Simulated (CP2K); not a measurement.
# C3H7Br (1-bromopropane) at PBE/DZVP-MOLOPT-SR-GTH (core potential)

Aim: the energy change on altering one bond length of C3H7Br (1-bromopropane) at PBE/DZVP-MOLOPT-SR-GTH (core potential), from 2 runs. 

The calculation is run with CP2K 2026.2.

1 further run of the same task is left out (set aside as unsound or not needed).

**1. The system as given**

The species is C3H7Br (11 atoms), meant as a singlet with charge 0. SMILES: `CCCBr`. The shape is that of a PBE0-D4/def2-TZVP optimisation. This is one conformer, not always the lowest.

Bond lengths: C1–C2 1.517 Å, C2–C3 1.510 Å, C3–Br4 1.953 Å, C1–H5 1.092 Å, C1–H6 1.092 Å, C1–H7 1.093 Å, C2–H8 1.094 Å, C2–H9 1.098 Å, C3–H10 1.089 Å, C3–H11 1.088 Å. Some angles: C1–C2–C3 114.2°, C2–C3–Br4 112.5°, C1–C2–H8 110.4°, C1–C2–H9 109.7°, C3–C2–H8 109.3°, C3–C2–H9 106.4°, C2–C1–H5 111.0°, C2–C1–H6 110.9°, C2–C1–H7 111.1°, C2–C3–H10 112.1°.

**2. A single-point energy at PBE/DZVP-MOLOPT-SR-GTH (core potential)**

Contents of calc.inp:

```
&GLOBAL
  PROJECT calc
  RUN_TYPE ENERGY
  PRINT_LEVEL MEDIUM
&END GLOBAL

&FORCE_EVAL
  METHOD QS
  &DFT
    BASIS_SET_FILE_NAME BASIS_MOLOPT
    POTENTIAL_FILE_NAME GTH_POTENTIALS
    &QS
      METHOD GPW
      EPS_DEFAULT 1.0E-10
    &END QS
    ! real-space grids
    &MGRID
      CUTOFF 400
      REL_CUTOFF 50
      NGRIDS 4
    &END MGRID
    ! cluster boundary conditions
    &POISSON
      PERIODIC NONE
      POISSON_SOLVER MULTIPOLE
    &END POISSON
    ! self-consistent field
    &SCF
      SCF_GUESS ATOMIC
      EPS_SCF 1.0E-06
      MAX_SCF 100
      ADDED_MOS 3
      &DIAGONALIZATION
        ALGORITHM STANDARD
      &END DIAGONALIZATION
      &MIXING
        METHOD DIRECT_P_MIXING
        ALPHA 0.4
      &END MIXING
    &END SCF
    ! exchange and correlation
    &XC
      &XC_FUNCTIONAL PBE
      &END XC_FUNCTIONAL
    &END XC
    &PRINT
      &MOMENTS
        PERIODIC F
        REFERENCE COM
        MAX_MOMENT 1
      &END MOMENTS
      &MO ON
        ENERGIES T
        OCCUPATION_NUMBERS T
        NDIGITS 6
        &EACH
          QS_SCF 0
        &END EACH
        ADD_LAST NUMERIC
      &END MO
      &HIRSHFELD OFF
      &END HIRSHFELD
    &END PRINT
  &END DFT
  &SUBSYS
    ! vacuum box
    &CELL
      ABC 9.9 10.7 10.7
      PERIODIC NONE
    &END CELL
    &COORD
      C     -0.555400     1.176300     0.174600
      C     -0.232700    -0.258200     0.548300
      C      0.751200    -0.933400    -0.376500
      Br     0.042600    -1.165200    -2.181600
      H     -1.020500     1.228900    -0.811600
      H     -1.242800     1.621500     0.896400
      H      0.349400     1.789900     0.151000
      H     -1.148000    -0.854800     0.598800
      H      0.212600    -0.288200     1.551000
      H      1.664500    -0.352300    -0.499500
      H      1.004600    -1.937400    -0.042700
    &END COORD
    &TOPOLOGY
      &CENTER_COORDINATES
      &END CENTER_COORDINATES
    &END TOPOLOGY
    &KIND C
      BASIS_SET DZVP-MOLOPT-SR-GTH-q4
      POTENTIAL GTH-PBE-q4
    &END KIND
    &KIND Br
      BASIS_SET DZVP-MOLOPT-SR-GTH-q7
      POTENTIAL GTH-PBE-q7
    &END KIND
    &KIND H
      BASIS_SET DZVP-MOLOPT-SR-GTH-q1
      POTENTIAL GTH-PBE-q1
    &END KIND
  &END SUBSYS
&END FORCE_EVAL
```

Command:

```
$ OMP_NUM_THREADS=1 cp2k.psmp -i calc.inp -o calc.out
```

Output:

```text
CP2K| version string:                                       CP2K version 2026.2
[...]
 GLOBAL| Method name                                                        CP2K
[...]
 GLOBAL| Run type                                                         ENERGY
[...]
 DFT| Spin restricted Kohn-Sham (RKS) calculation                            RKS
 DFT| Multiplicity                                                             1
[...]
 DFT| Charge                                                                   0
[...]
 FUNCTIONAL| PBE:
 QS| Method:                                                                 GPW
[...]
 QS| Density cutoff [a.u.]:                                                200.0
[...]
 QS| Relative density cutoff [a.u.]:                                        25.0
[...]
                             - Atoms:                                         11
[...]
                             - Spherical basis functions:                     87
[...]
 Number of electrons:                                                         26
[...]
     1 P_Mix/Diag. 0.40E+00    1.6     0.91723050       -33.5999877595 -3.36E+01
[...]
    13 DIIS/Diag.  0.32E-06    1.8     0.00000037       -34.6494421307 -1.98E-12
  *** SCF run converged in    13 steps ***
[...]
  Overlap energy of the core charge distribution:               0.00000210361749
  Self energy of the core charge distribution:                -77.52363108622143
  Core Hamiltonian energy:                                     22.33030619874284
  Hartree energy:                                              30.93188731958085
  Exchange-correlation energy:                                -10.38800666642093
  Total energy:                                               -34.64944213070117
[...]
                     Mulliken Population Analysis
 #  Atom  Element  Kind  Atomic population                           Net charge
       1     C        1          4.263368                             -0.263368
       2     C        1          4.129357                             -0.129357
       3     C        1          4.166923                             -0.166923
       4     Br       2          7.104317                             -0.104317
       5     H        3          0.910982                              0.089018
       6     H        3          0.912944                              0.087056
       7     H        3          0.915368                              0.084632
       8     H        3          0.904446                              0.095554
       9     H        3          0.902734                              0.097266
      10     H        3          0.895995                              0.104005
      11     H        3          0.893565                              0.106435
 # Total charge                             26.000000                 -0.000000
[...]
  Dipole moment [Debye]
    X=  0.4436315E+00 Y=  0.4195889E+00 Z=  0.1957236E+01  Total=      2.0502770
 ENERGY| Total FORCE_EVAL ( QS ) energy [hartree]            -34.649442130701175
[...]
```

Run time: 24 s. Hardware: 1 thread of Arm Neoverse V1, shared host; peak memory 0.88 GiB.

**3. The distorted shape at the same level**

Contents of mol.inp:

```
&GLOBAL
  PROJECT_NAME mol
  RUN_TYPE ENERGY
  PRINT_LEVEL MEDIUM
&END GLOBAL

&FORCE_EVAL
  METHOD QS
  &DFT
    BASIS_SET_FILE_NAME BASIS_MOLOPT
    POTENTIAL_FILE_NAME GTH_POTENTIALS
    &QS
      METHOD GPW
      EPS_DEFAULT 1.0E-10
    &END QS
    &MGRID
      CUTOFF 400
      REL_CUTOFF 50
      NGRIDS 4
    &END MGRID
    # isolated system
    &POISSON
      PERIODIC NONE
      POISSON_SOLVER MULTIPOLE
    &END POISSON
    &SCF
      SCF_GUESS ATOMIC
      EPS_SCF 1.0E-06
      MAX_SCF 150
      ADDED_MOS 5
      &DIAGONALIZATION
        ALGORITHM STANDARD
      &END DIAGONALIZATION
      &MIXING
        METHOD PULAY_MIXING
        ALPHA 0.3
        NBUFFER 4
      &END MIXING
    &END SCF
    # exchange and correlation
    &XC
      &XC_FUNCTIONAL PBE
      &END XC_FUNCTIONAL
    &END XC
    # extra output
    &PRINT
      &MOMENTS
        PERIODIC F
        REFERENCE COM
        MAX_MOMENT 1
      &END MOMENTS
      &MO ON
        ENERGIES T
        OCCUPATION_NUMBERS T
        NDIGITS 6
        &EACH
          QS_SCF 0
        &END EACH
        ADD_LAST NUMERIC
      &END MO
      &HIRSHFELD OFF
      &END HIRSHFELD
    &END PRINT
  &END DFT
  &SUBSYS
    &CELL
      ABC 11.1 11.5 11.8
      PERIODIC NONE
    &END CELL
    &COORD
      SCALED T
      C    0.37778324   0.64392878   0.58854195
      C    0.40685532   0.51918965   0.62021144
      C    0.60186541   0.39001904   0.44778856
      Br   0.53802757   0.36986252   0.29481398
      H    0.33588234   0.64850270   0.50496568
      H    0.31585532   0.68264183   0.64971144
      H    0.45929676   0.69728530   0.58654195
      H    0.32439586   0.46731139   0.62449110
      H    0.44697243   0.51658096   0.70518602
      H    0.68414468   0.44054948   0.43736483
      H    0.62469423   0.30271470   0.47607669
    &END COORD
    &KIND C
      BASIS_SET DZVP-MOLOPT-SR-GTH-q4
      POTENTIAL GTH-PBE-q4
    &END KIND
    &KIND Br
      BASIS_SET DZVP-MOLOPT-SR-GTH-q7
      POTENTIAL GTH-PBE-q7
    &END KIND
    &KIND H
      BASIS_SET DZVP-MOLOPT-SR-GTH-q1
      POTENTIAL GTH-PBE-q1
    &END KIND
  &END SUBSYS
&END FORCE_EVAL
```

Command:

```
$ OMP_NUM_THREADS=1 cp2k.psmp mol.inp > mol.out
```

Output, shortened:

```text
CP2K| version string:                                       CP2K version 2026.2
[...]
 GLOBAL| Method name                                                        CP2K
[...]
 GLOBAL| Run type                                                         ENERGY
[...]
 DFT| Spin restricted Kohn-Sham (RKS) calculation                            RKS
 DFT| Multiplicity                                                             1
[...]
 DFT| Charge                                                                   0
[...]
 FUNCTIONAL| PBE:
 QS| Method:                                                                 GPW
[...]
 QS| Density cutoff [a.u.]:                                                200.0
[...]
 QS| Relative density cutoff [a.u.]:                                        25.0
[...]
                             - Atoms:                                         11
[...]
                             - Spherical basis functions:                     87
[...]
 Number of electrons:                                                         26
[...]
     1 NoMix/Diag. 0.30E+00    2.1     0.92005879       -33.3800228640 -3.34E+01
[...]
    25 Pulay/Diag. 0.30E+00    2.4     0.00000072       -34.4698346328  1.81E-06
  *** SCF run converged in    25 steps ***
[...]
  Overlap energy of the core charge distribution:               0.00000208948230
  Self energy of the core charge distribution:                -77.52363108622143
  Core Hamiltonian energy:                                     21.90433666376921
  Hartree energy:                                              31.32607341746500
  Exchange-correlation energy:                                -10.17661571734010
  Total energy:                                               -34.46983463284502
[...]
                     Mulliken Population Analysis
 #  Atom  Element  Kind  Atomic population                           Net charge
       1     C        1          4.247834                             -0.247834
       2     C        1          4.101668                             -0.101668
       3     C        1          4.192781                             -0.192781
       4     Br       2          7.026558                             -0.026558
[...]
  Dipole moment [Debye]
    X= -0.3251677E+00 Y=  0.9812250E+00 Z=  0.1493335E+01  Total=      1.8162006
 ENERGY| Total FORCE_EVAL ( QS ) energy [hartree]            -34.469834632845021
[...]
```

Run time: 65 s. Hardware: 1 thread of Arm Neoverse V1, shared host; peak memory 1.5 GiB.

**4. Results**

At PBE/DZVP-MOLOPT-SR-GTH (core potential):

| quantity | value |
| --- | --- |
| first shape: total energy | -34.64944 Eh |
| first shape: dipole moment | 2.05 D |
| first shape: HOMO energy | -6.34 eV |
| first shape: LUMO energy | -0.58 eV |
| first shape: HOMO–LUMO gap | 5.75 eV |
| distorted shape: total energy | -34.46983 Eh |
| distorted shape: dipole moment | 1.82 D |
| distorted shape: HOMO energy | -5.01 eV |
| distorted shape: LUMO energy | -4.02 eV |
| distorted shape: HOMO–LUMO gap | 0.98 eV |
| energy change with the C2–C3 bond stretched from 1.510 to 3.321 Å | 4.887 eV |

One bond (distorted shape) is far stretched, which a spin-restricted single reference describes badly; a broken-symmetry solution may lie lower. With the C2–C3 bond stretched from 1.510 to 3.321 Å the energy rises by 4.89 eV (113 kcal/mol). The first shape isn't relaxed at this level, so the change isn't measured from a minimum. A restricted reference can't describe the breaking bond well at this length.
